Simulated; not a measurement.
# Ca3SiN: one candidate of a structure search, part 3 of 3

The task: take a trial cell of Ca3SiN to zero force and stress.

DFT PBE, scalar-relativistic, plane waves, PAW.

**6. Final relaxation**

The end of the coarse run is made exact in the group found at a tolerance of 0.06 Å and reduced to its primitive cell.

input.yaml reads:

```yaml
crystal:
  lattice:
    - [5.4820447795, 0.0, 0.0]
    - [0.0, 5.4820447795, 0.0]
    - [0.0, 0.0, 5.4820447795]
  atoms:
    - { symbol: Ca, position: [0.0, 0.0, 0.5] }
    - { symbol: Ca, position: [0.0, 0.5, 0.0] }
    - { symbol: Ca, position: [0.5, 0.0, 0.0] }
    - { symbol: Si, position: [0.0, 0.0, 0.0] }
    - { symbol: "N", position: [0.5, 0.5, 0.5], spin: 1.42 }
basis:
  ecutwfc: 420
kpoints:
  mp_grid: { grid: [8, 8, 8] }
hamiltonian:
  xc: pbe
scf:
  occupations: { method: gaussian, width: 0.1 }
output:
  forces: true
  stress: true
  eigenvalues: true
  populations: true
  write_density: true
  write_potential: true
  elf: true
  volumetric_format: npy
magnetization:
  spin_polarized: true
relax:
  adjacent_minimum: "off"
  f_tol: 0.01
  max_steps: 80
  cell: { stress_tol: 0.05 }
```

Launch:

```console
$ dft run input.yaml --threads 1 --pin off --max-ram 2560MiB --backend cpu --events-out ev --progress --plain --runs-dir out
```

The program printed:

```text
Warning: RAYON_NUM_THREADS=1 ignored (pool sized by the plan → 1); use --threads N
Engine: dft, aarch64-unknown-linux-gnu
Pseudopotentials: kind: paw
Pseudopotential: Ca, paw, valence charge 10, recommended cutoff 420 eV (normal), Ca.paw
Pseudopotential: Si, paw, valence charge 4, recommended cutoff 420 eV (normal), Si.paw
Pseudopotential: N, paw, valence charge 5, recommended cutoff 420 eV (normal), N.paw
Functional definition: PBE
  parameter kappa = 0.804
  parameter beta = 0.06672455060314922
  exchange = pbe_x(kappa = kappa, mu = beta*pi^2/3)
  correlation = pbe_c(beta = beta)
Crystal: 5 atoms, lattice volume = 164.751 Å³
Basis set: ecut = 420 eV, 3191 PW (Γ), exchange–correlation on 80×80×80 points (8 copies of the dense FFT grid, shifted against one another)
Bands: 26, of which v1, the nominal top of the filled ones, is band 20 counted from 1 (19 counted from 0)
Symmetry: 48 space group operations
Space group: Pm-3m (ITA 221), of the structure as read, at distance tolerance 5.5e-5 Å
Magnetic group: BNS 221.92 (UNI 1594), of the structure as read, at distance tolerance 5.5e-5 Å
k-points: 35 of 512
Non-local potential: Ca, projectors of the file, l = 0: 3, l = 1: 2, l = 2: 2
Non-local potential: Si, projectors of the file, l = 0: 2, l = 1: 2, l = 2: 2
Non-local potential: N, projectors of the file, l = 0: 2, l = 1: 2, l = 2: 1
PAW form: soft (Blöchl's): semilocal exchange-correlation on the pseudo side does not see the compensation charge
PAW one-centre angular grid: Ca, 110 points (default); XC on 64 Gauss nodes
PAW one-centre angular grid: Si, 110 points (default); XC on 64 Gauss nodes
PAW one-centre angular grid: N, 110 points (default); XC on 64 Gauss nodes
Starting moments: Σ|m| = 1.42 μB on 1 of 5 sites
Initial wavefunctions: pseudopotential atomic-orbital guess
Functional: x = pbe(κ = 0.804, μ = 0.2195149727645171), c = pbe(β = 0.06672455060314922)
SCF iter   1: F=—  HF=-6478.274570 eV  |F-HF|=—  |Δ(HF+E_count)|=         —  Δρ=9.38e-2 (↑9.38e-2 ↓4.99e-2)  dr2=9.58e1  dr2_m=8.47e-1  M=0.768 μB ∫|m|=0.768 μB  β_m=0.30  ethr=3.10e-3  ⟨swp⟩=11.7  Hψ=11797  notcnv=0
preconditioner: auto → Kerker (q_TF=auto, 2.146 Å⁻¹)  [metal: Δε(μ)=0.008 eV  Ē_g=5.064 eV  σ=0.100 eV  W_gap=0.04  n_scr=26 (ndim 8)  ℏωp=11.2 eV  f_vac=0.000  D(μ)=10.51/eV (n_scr^D=92)]
spin=Collinear: Kerker preconditioning applied to the charge; magnetization (m = ρ↑ − ρ↓) channel mixes plain (no charge-response kernel on spin).
SCF iter   2: F=—  HF=-6469.115688 eV  |F-HF|=—  |Δ(HF+E_count)|=    9.16e0  Δρ=2.46e-2 (↑2.46e-2 ↓1.73e-2)  dr2=6.94e0  dr2_m=4.44e-2  M=1.008 μB ∫|m|=1.454 μB  β_m=1.00  ethr=3.10e-3  ⟨swp⟩=6.1  Hψ=6926  notcnv=0  defer=38
SCF iter   3: F=—  HF=-6468.337969 eV  |F-HF|=—  |Δ(HF+E_count)|=   7.78e-1  Δρ=1.28e-2 (↑1.28e-2 ↓1.27e-2)  dr2=4.35e0  dr2_m=3.06e-2  M=1.059 μB ∫|m|=1.693 μB  β_m=1.00  ethr=3.10e-3  ⟨swp⟩=2.8  Hψ=3353  notcnv=0  defer=87
SCF iter   4: F=—  HF=-6467.154146 eV  |F-HF|=—  |Δ(HF+E_count)|=    1.18e0  Δρ=5.04e-3 (↑5.04e-3 ↓4.58e-3)  dr2=4.19e-1  dr2_m=5.21e-4  M=1.013 μB ∫|m|=1.756 μB  β_m=0.30  ethr=3.10e-3  ⟨swp⟩=4.2  Hψ=3586  notcnv=0  defer=77
SCF iter   5: F=—  HF=-6467.110844 eV  |F-HF|=—  |Δ(HF+E_count)|=   4.33e-2  Δρ=4.47e-3 (↑4.47e-3 ↓4.30e-3)  dr2=2.38e-1  dr2_m=4.12e-4  M=1.006 μB ∫|m|=1.744 μB  β_m=0.30  ethr=1.08e-3  ⟨swp⟩=2.4  Hψ=2614  notcnv=0  defer=89
Mixer restart at iter 5: flushing history
spin-set hold released at iteration 5 (site moments contracting): the magnetisation degrees of freedom join the quasi-Newton model from the next iteration; the mixer history was flushed
SCF iter   6: F=—  HF=-6467.102040 eV  |F-HF|=—  |Δ(HF+E_count)|=   8.80e-3  Δρ=3.62e-3 (↑3.62e-3 ↓3.43e-3)  dr2=1.74e-1  dr2_m=2.30e-4  M=1.006 μB ∫|m|=1.755 μB  β_m=0.63  ethr=6.10e-4  ⟨swp⟩=1.0  Hψ=1733  notcnv=0  defer=88
SCF iter   7: F=—  HF=-6467.090994 eV  |F-HF|=—  |Δ(HF+E_count)|=   1.10e-2  Δρ=1.44e-3 (↑1.33e-3 ↓1.44e-3)  dr2=2.68e-2  dr2_m=5.59e-5  M=1.003 μB ∫|m|=1.775 μB  β_m=0.78  ethr=4.46e-4  ⟨swp⟩=2.3  Hψ=2409  notcnv=0  defer=89
SCF iter   8: F=—  HF=-6467.094618 eV  |F-HF|=—  |Δ(HF+E_count)|=   3.62e-3  Δρ=2.09e-3 (↑2.09e-3 ↓1.76e-3)  dr2=4.50e-2  dr2_m=9.07e-5  M=1.004 μB ∫|m|=1.793 μB  β_m=0.62  ethr=6.88e-5  ⟨swp⟩=2.3  Hψ=2524  notcnv=0  defer=88
SCF iter   9: F=—  HF=-6467.090873 eV  |F-HF|=—  |Δ(HF+E_count)|=   3.75e-3  Δρ=4.79e-4 (↑2.23e-4 ↓4.79e-4)  dr2=7.12e-4  dr2_m=1.07e-4  M=1.001 μB ∫|m|=1.776 μB  β_m=0.76  ethr=6.88e-5  ⟨swp⟩=2.1  Hψ=1985  notcnv=0  defer=88
SCF iter  10: F=—  HF=-6467.091364 eV  |F-HF|=—  |Δ(HF+E_count)|=   4.92e-4  Δρ=2.35e-4 (↑1.34e-4 ↓2.35e-4)  dr2=1.81e-4  dr2_m=3.69e-5  M=1.000 μB ∫|m|=1.769 μB  β_m=0.88  ethr=1.82e-6  ⟨swp⟩=2.0  Hψ=2631  notcnv=0  defer=89
SCF iter  11: F=—  HF=-6467.091505 eV  |F-HF|=—  |Δ(HF+E_count)|=   1.41e-4  Δρ=5.09e-5 (↑1.97e-5 ↓5.09e-5)  dr2=1.41e-5  dr2_m=9.33e-7  M=1.000 μB ∫|m|=1.760 μB  β_m=0.94  ethr=4.65e-7  ⟨swp⟩=2.2  Hψ=2212  notcnv=0  defer=89
SCF iter  12: F=—  HF=-6467.091491 eV  |F-HF|=—  |Δ(HF+E_count)|=   1.43e-5  Δρ=1.01e-5 (↑6.79e-6 ↓1.01e-5)  dr2=1.11e-6  dr2_m=1.82e-8  M=1.000 μB ∫|m|=1.758 μB  β_m=0.97  ethr=3.62e-8  ⟨swp⟩=2.0  Hψ=2192  notcnv=0  defer=94
iter 13 did not close the SCF: its close was put off until two iterations running show no level that it waits for move by more than its bar (scf_convergence_deferred on its scf_iter line)
SCF iter  13: F=-6467.091491 eV  HF=-6467.091491 eV  |F-HF|=2.88e-8  |Δ(HF+E_count)|=   4.30e-7  Δρ=2.69e-6 (↑2.69e-6 ↓1.61e-6)  dr2=6.07e-8  dr2_m=1.82e-9  M=1.000 μB ∫|m|=1.758 μB  β_m=0.99  ethr=2.56e-10  ⟨swp⟩=16.2  Hψ=15783  notcnv=0
iter 14 did not close the SCF: its close was put off until two iterations running show no level that it waits for move by more than its bar (scf_convergence_deferred on its scf_iter line)
SCF iter  14: F=-6467.091491 eV  HF=-6467.091491 eV  |F-HF|=2.33e-9  |Δ(HF+E_count)|=   1.47e-8  Δρ=9.19e-7 (↑9.19e-7 ↓3.35e-7)  dr2=4.20e-9  dr2_m=3.01e-10  M=1.000 μB ∫|m|=1.758 μB  β_m=0.99  ethr=1.56e-10  ⟨swp⟩=5.8  Hψ=8833  notcnv=0
SCF iter  15: F=-6467.091491 eV  HF=-6467.091491 eV  |F-HF|=3.09e-11  |Δ(HF+E_count)|=   1.11e-9  Δρ=2.63e-7 (↑8.90e-8 ↓2.63e-7)  dr2=1.88e-10  dr2_m=3.54e-11  M=1.000 μB ∫|m|=1.758 μB  ethr=1.08e-11  ⟨swp⟩=5.0  Hψ=8276  notcnv=0
SCF 1 converged in 15 iterations: F = -6467.091491 eV  dr2 = 1.88e-10
relax step   1: F+E_penalty+E_count = -6467.09149146 eV  Δ(F+E_penalty+E_count) = +0.000e0 eV  max|allowed force component| = 1.482e-29 eV/Å  Δτ_max = 0.0000 Å  P = +0.773 GPa  Ω = 164.751 Å³  (15 SCF iters, dr2 threshold 1.00e-7 eV, accepted)
[... 21 lines left out ...]
relax step   2: F+E_penalty+E_count = -6467.10090120 eV  Δ(F+E_penalty+E_count) = -9.410e-3 eV  max|allowed force component| = 2.598e-29 eV/Å  Δτ_max = 0.0000 Å  P = +0.100 GPa  Ω = 168.830 Å³  energy of the carried Pulay correction = -1.559e-3 eV  (10 SCF iters, dr2 threshold 5.00e-7 eV, accepted)
[... 12 lines left out ...]
relax step   3: F+E_penalty+E_count = -6467.10086607 eV  Δ(F+E_penalty+E_count) = +3.513e-5 eV  max|allowed force component| = 3.625e-30 eV/Å  Δτ_max = 0.0000 Å  P = +0.003 GPa  Ω = 169.451 Å³  energy of the carried Pulay correction = -1.792e-3 eV  (7 SCF iters, dr2 threshold 2.49e-8 eV, accepted)
[... 14 lines left out ...]
relax step   4: F+E_penalty+E_count = -6467.10285727 eV  Δ(F+E_penalty+E_count) = -1.991e-3 eV  max|allowed force component| = 3.668e-30 eV/Å  Δτ_max = 0.0000 Å  P = +0.020 GPa  Ω = 169.451 Å³  stress off target by 2.02e-2 GPa  SCF on the basis re-selected at this cell (its energy is not comparable with the rows above)  (8 SCF iters)
basis re-selected at this cell: Δ(F+E_penalty+E_count) = -1.991e-3 eV, ΔP = +0.017 GPa vs the last step (what re-selecting the basis moved, of the pressure what is left beyond the Pulay correction that the steps carried, after the strain that the cell walked since its last selection, with what the two solves' SCF thresholds leave and, on support functions, any second-order correction that the steps lacked; it is no measure of the basis error at this ecutwfc). This SCF's stress stands 2.02e-2 GPa from its target on what of the cell is left free (relax.cell.stress_tol is 5.00e-2 GPa) and its largest allowed force component is 3.67e-30 eV/Å (relax.f_tol is 1.00e-2 eV/Å): within both
SCF converged after 8 iterations
Magnetization: 1.0044 μB (20.0022 up, 18.9978 down)
Absolute magnetization: 1.8289 μB (∫|ρ↑−ρ↓|, with the PAW one-centre terms)
Spin contamination: 0.2176 ħ² per cell (⟨S²⟩ above its minimum at these occupations)
Per-site moments (μB) at R_I (Å): [(-0.023618744560975687, 1.141323469677354), (-0.023618744560975666, 1.141323469677354), (-0.023618744560975603, 1.141323469677354), (0.038214456730885735, 1.141323469677354), (1.3431520189500672, 1.6140751298724316)]
Free energy (F): -6467.102857 eV
Harris-Foulkes:  -6467.102857 eV  (|F-HF|=5.46e-12)
Internal energy: -6467.078582 eV  (E = F + TS)
E sigma→0 (E₀):  -6467.090720 eV
Entropy (-TS):   -0.024275 eV (-4.855 meV/atom)
Fermi energy:    3.853964 eV
--- Per-component energies (eV) ---
  E_band       = -552.894683
  E_kinetic    = 990.152704
  E_local      = -2983.422621  (includes V_loc(G=0)·N_el)
  E_nonlocal   = 265.176877
  E_hartree    = 1009.073575
  E_xc         = -521.857839
  E_vxc        = -629.535313  (∫ρ·V_xc dr)
  E_paw        = -3213.561034  (= ΣΔE_a)
  E_vpaw       = -213.413590  (= ΣTr[D̂ρ^β])
  E_aug_tail   = 0.000069  (compensation charges beyond the density's cutoff)
  E_ewald      = -2012.640314
  E_smearing   = -0.024275  (= −TS)
  E_closure    = -0.000000  (closes the sum)
  Σ components = -6467.102857   (vs F -6467.102857, Δ=0.00e0)
--- Forces (eV/Å), atoms counted from 1 ---
  atom   1  Ca     0.00000000    -0.00000000    -0.00000000
  atom   2  Ca    -0.00000000    -0.00000000    -0.00000000
  atom   3  Ca     0.00000000     0.00000000     0.00000000
  atom   4  Si    -0.00000000     0.00000000     0.00000000
  atom   5  N     -0.00000000     0.00000000     0.00000000
  max |Σ_I F_I| component: 2.70e-30 eV/Å
--- Stress (GPa, compression-positive) ---
        0.020239      -0.000000       0.000000
       -0.000000       0.020239       0.000000
        0.000000       0.000000       0.020239
  P = ⅓ Tr σ = 0.0202 GPa (0.202 kbar)
--- Band table (eV; the first three rows and the last of 70) ---
  k-point 0 ↑: bands = ["-37.6151", "-37.6005", "-37.6005", "-18.6958", "-18.6958", "-18.6958", "-18.6668", "-18.6668", "-18.6668", "-18.5014", "-18.5014", "-18.5014", "-8.4865", "-3.3589", "2.4667", "2.4667", "2.4667", "3.5415", "3.7234", "3.7234", "3.7234", "5.0499", "5.0499", "5.0499", "5.1219", "5.1219"]
[... 3 lines left out ...]
--- Relaxed structure (3 steps of the walk, 3 accepted, 1 SCFs on fresh bases) ---
  F+E_penalty+E_count = -6467.10285727 eV   max|allowed force component| = 3.668e-30 eV/Å   (the final SCF, on the basis selected at the relaxed cell)
  cell:  # Å, volume = 169.4511 Å³
    - [5.5336895499508065, 1.6049416203226965e-35, 0.0]
    - [-1.1234591342258874e-34, 5.5336895499508065, 0.0]
    - [0.0, 0.0, 5.5336895499508065]
  atoms:
    - { symbol: Ca, position: [7.319082958850117e-38, 7.410571493144454e-37, 0.5] }
    - { symbol: Ca, position: [7.319082941808944e-38, 0.5, 2.4701904975621585e-37] }
    - { symbol: Ca, position: [0.5, -3.5680529418556423e-37, 2.4701904976154117e-37] }
    - { symbol: Si, position: [7.31908296177905e-38, -8.142479788108185e-37, -2.744656108284057e-38] }
    - { symbol: N, position: [0.5, 0.5, 0.5] }
--- Löwdin populations: 5 sites ---
  site symbol       q [e]    m [muB]
     0     Ca      8.5554    -0.0868
     1     Ca      8.5554    -0.0868
     2     Ca      8.5554    -0.0868
     3     Si      6.3585     0.0609
     4      N      5.9500     1.4105
  spilling = 0.026286 (of n_electrons = 39.000000)
```

Run time: 1.7 min. Hardware: 1 thread of Arm Neoverse V1, shared host; peak memory 0.55 GiB.

Relaxation path:

```
step  E - E(step 1) (eV/cell)  largest force component (eV/Å)  pressure (GPa)  volume (Å³)
   1                   0.0000                          0.0000            0.77       164.75
   2                  -0.0094                          0.0000            0.10       168.83
   3                  -0.0094                          0.0000            0.00       169.45
   4                  -0.0114                          0.0000            0.02       169.45
```

Step 1 is the start. Step 4 repeats the geometry before it on a plane-wave basis chosen anew for that cell, so its energy need not be comparable with the rows above.

|  | before | after | change |
| --- | --- | --- | --- |
| a (Å) | 5.482 | 5.534 | +0.9 % |
| b (Å) | 5.482 | 5.534 | +0.9 % |
| c (Å) | 5.482 | 5.534 | +0.9 % |
| volume (Å³/atom) | 32.95 | 33.89 | +2.9 % |
| shortest distance (Å) | 2.741 | 2.767 | +0.9 % |
| space group (0.01 Å) | Pm-3m | Pm-3m | same |

The run keeps the 48 symmetry operations of the start, so it could not have lowered the symmetry.

Per atom:

| atom | moment in the atom's sphere (μB) | Löwdin electrons |
| --- | --- | --- |
| Ca1 | -0.02 | 8.56 |
| Ca2 | -0.02 | 8.56 |
| Ca3 | -0.02 | 8.56 |
| Si4 | 0.04 | 6.36 |
| N5 | 1.34 | 5.95 |

The Löwdin counts miss 1.02 of the 39 electrons, which the atomic orbitals do not span, so they are no charges.

Density in a lattice plane of the grid's cell (edges 5.53 and 5.53 Å, at 0.000 of the third edge), which holds Ca and Si.

Values in e/Å³, 12 rows by 12 columns:
```
0.26 0.38 0.34 0.20 0.38 2.26 4.27 2.26 0.38 0.20 0.34 0.38
0.39 0.34 0.23 0.13 0.11 0.32 0.62 0.32 0.11 0.13 0.23 0.34
0.23 0.20 0.13 0.07 0.05 0.04 0.04 0.04 0.05 0.07 0.13 0.20
0.68 0.38 0.11 0.05 0.03 0.02 0.02 0.02 0.03 0.05 0.11 0.38
4.27 2.26 0.32 0.04 0.02 0.02 0.02 0.02 0.02 0.04 0.32 2.26
6.93 4.27 0.62 0.04 0.02 0.02 0.02 0.02 0.02 0.04 0.62 4.27
4.27 2.26 0.32 0.04 0.02 0.02 0.02 0.02 0.02 0.04 0.32 2.26
0.68 0.38 0.11 0.05 0.03 0.02 0.02 0.02 0.03 0.05 0.11 0.38
0.23 0.20 0.13 0.07 0.05 0.04 0.04 0.04 0.05 0.07 0.13 0.20
0.39 0.34 0.23 0.13 0.11 0.32 0.62 0.32 0.11 0.13 0.23 0.34
0.26 0.38 0.34 0.20 0.38 2.26 4.27 2.26 0.38 0.20 0.34 0.38
0.05 0.26 0.39 0.23 0.68 4.27 6.93 4.27 0.68 0.23 0.39 0.26
```
Columns run along the first of these edges and rows up along the second, over one cell in 12 and 12 even steps from the bottom left corner. Atoms in the plane (fractional): Ca at (0.00, 0.50), Ca at (0.50, 0.00), Si at (0.00, 1.00).

ELF in the same plane.

Ten even steps from '0' (0.02) to '9' (0.86):
```
435798413899999831489753
567998512699999621589976
889998610268886201689998
888998620012321002689988
444566631000000013666544
111112321000000012321111
764200011100000111000246
999620000111111100002699
999961000112221100016999
899972000112221100027999
999961000112221100016999
999620000111111100002699
764200011100000111000246
111112321000000012321111
444566631000000013666544
888998620012321002689988
889998610268886201689998
567998512699999621589976
435798413899999831489753
644788414999899941488744
```
Columns run along the first of these edges and rows up along the second, over one cell in 24 and 20 even steps from the bottom left corner. Atoms in the plane (fractional): Ca at (0.00, 0.50), Ca at (0.50, 0.00), Si at (0.00, 1.00).

Both are smooth fields of the valence electrons: close to the nuclei they are not physical.

Spin density (up less down) in a lattice plane of the grid's cell (edges 5.53 and 5.53 Å, at 0.000 of the third edge), which holds Ca and Si.

Values in e/Å³, 12 rows by 12 columns:
```
 0.00  0.00  0.01  0.00  0.00  0.00 -0.01  0.00  0.00  0.00  0.01  0.00
 0.01  0.01  0.00  0.00  0.00  0.00 -0.01  0.00  0.00  0.00  0.00  0.01
 0.00  0.00  0.00  0.00  0.00  0.00 -0.01  0.00  0.00  0.00  0.00  0.00
 0.00  0.00  0.00  0.00  0.00 -0.01 -0.01 -0.01  0.00  0.00  0.00  0.00
-0.02  0.00  0.00  0.00 -0.01 -0.01 -0.01 -0.01 -0.01  0.00  0.00  0.00
-0.01 -0.01 -0.01 -0.01 -0.01 -0.01 -0.01 -0.01 -0.01 -0.01 -0.01 -0.01
-0.02  0.00  0.00  0.00 -0.01 -0.01 -0.01 -0.01 -0.01  0.00  0.00  0.00
 0.00  0.00  0.00  0.00  0.00 -0.01 -0.01 -0.01  0.00  0.00  0.00  0.00
 0.00  0.00  0.00  0.00  0.00  0.00 -0.01  0.00  0.00  0.00  0.00  0.00
 0.01  0.01  0.00  0.00  0.00  0.00 -0.01  0.00  0.00  0.00  0.00  0.01
 0.00  0.00  0.01  0.00  0.00  0.00 -0.01  0.00  0.00  0.00  0.01  0.00
 0.00  0.00  0.01  0.00  0.00 -0.02 -0.01 -0.02  0.00  0.00  0.01  0.00
```
Columns run along the first of these edges and rows up along the second, over one cell in 12 and 12 even steps from the bottom left corner. Atoms in the plane (fractional): Ca at (0.00, 0.50), Ca at (0.50, 0.00), Si at (0.00, 1.00).

Maxima of ELF outside the ion cores: 0.85 in the shell around N, 0.7 Å from N; 0.84 beside Si, off the lines to its neighbours, 1.2 Å from Si.

**7. Outcome**

This closing draws on all 3 parts. Changes of volume or cell count from the first structure of part 1.

| quantity | value |
| --- | --- |
| symmetry at the end (tolerance 0.05 Å) | space group Pm-3m (No. 221) |
| conventional cell | a = 5.534 Å, b = 5.534 Å, c = 5.534 Å, α = 90.00°, β = 90.00°, γ = 90.00° |
| volume | 33.89 Å³/atom |
| energy over the elements (uncorrected; H, N, O, F and Cl as molecules) | +0.66 eV/atom |
| gap on the mesh | none (metal) |
| total moment | 1.00 μB/cell |

**Reading.** The symmetry goes from space group Cmmm (No. 65) to space group Pm-3m (No. 221), and the volume per atom grows by 111.5 % from the first guess. With a positive formation energy it can't be a ground state. No finished test with a distortion of lower symmetry is shown, so the end may be a saddle point. Other magnetic orders were not searched.
